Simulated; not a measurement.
Write a Python script for the program's Python interface that makes energies of removing a hydrogen of AlH5SSi, SMILES [AlH2][S][SiH3]. Settings (for the species named): CAM-B3LYP, pcseg-2 basis, multiplicity 1.

```xyz
8

Al   -0.7160    1.0629   -1.1766
S     0.2755   -0.9049   -1.3084
Si    0.5781   -0.9560    0.7995
H    -2.2678    1.1842   -0.9534
H     0.0882    2.4477   -1.3135
H     1.3159   -2.1838    1.1607
H    -0.6520   -0.9179    1.5236
H     1.4702    0.2108    1.2122
```

The script, `bde.py`:
```python
"""X-H bond energies of AlH5SSi without relaxation."""

import dft as az


def energy_of(molecule, charge=0, unpaired=0):
    calc = molecule.calculation().basis(gaussian="pcseg-2").functional("CAM-B3LYP")
    if charge:
        calc = calc.charge(charge)
    if unpaired:
        calc = calc.spin("collinear", total=unpaired)
    return calc.run(threads=1, backend="cpu").report["free_energy_ev"]

def without(molecule, index):
    rest = az.Crystal.molecule()
    for i, site in enumerate(molecule.cartesian_sites):
        if i != index:
            rest = rest.atom(site.symbol, site.position_ang)
    return rest

geometry = (
    az.Crystal.molecule()
    .atom("Al", (-0.716, 1.0629, -1.1766))
    .atom("S", (0.2755, -0.9049, -1.3084))
    .atom("Si", (0.5781, -0.956, 0.7995))
    .atom("H", (-2.2678, 1.1842, -0.9534))
    .atom("H", (0.0882, 2.4477, -1.3135))
    .atom("H", (1.3159, -2.1838, 1.1607))
    .atom("H", (-0.652, -0.9179, 1.5236))
    .atom("H", (1.4702, 0.2108, 1.2122))
)

whole = energy_of(geometry, 0)
hydrogen = energy_of(az.Crystal.molecule().atom("H", (0, 0, 0)), 0, 1)
print(f"E(molecule) = {whole:.5f} eV, E(H) = {hydrogen:.5f} eV")
for index in [4, 7]:
    radical = energy_of(without(geometry, index), 0, 1)
    print(f"H{index}: homolysis {96.485332 * (radical + hydrogen - whole):.1f} kJ/mol")
```

```console
$ python bde.py
E(molecule) = -25394.19746 eV, E(H) = -13.57911 eV
H4: homolysis 359.6 kJ/mol
H7: homolysis 385.4 kJ/mol
```

Caveats:
- Total energies depend on the basis set; only differences at equal settings carry meaning.
- The geometry is a force-field or estimated start, not a minimum of this method, and the basis set is short of its limit. All parts are taken at fixed geometry, without zero-point energy.
- Finished in 26 s on 1 thread of Arm Neoverse V1, on a shared host, peak memory 0.48 GiB.
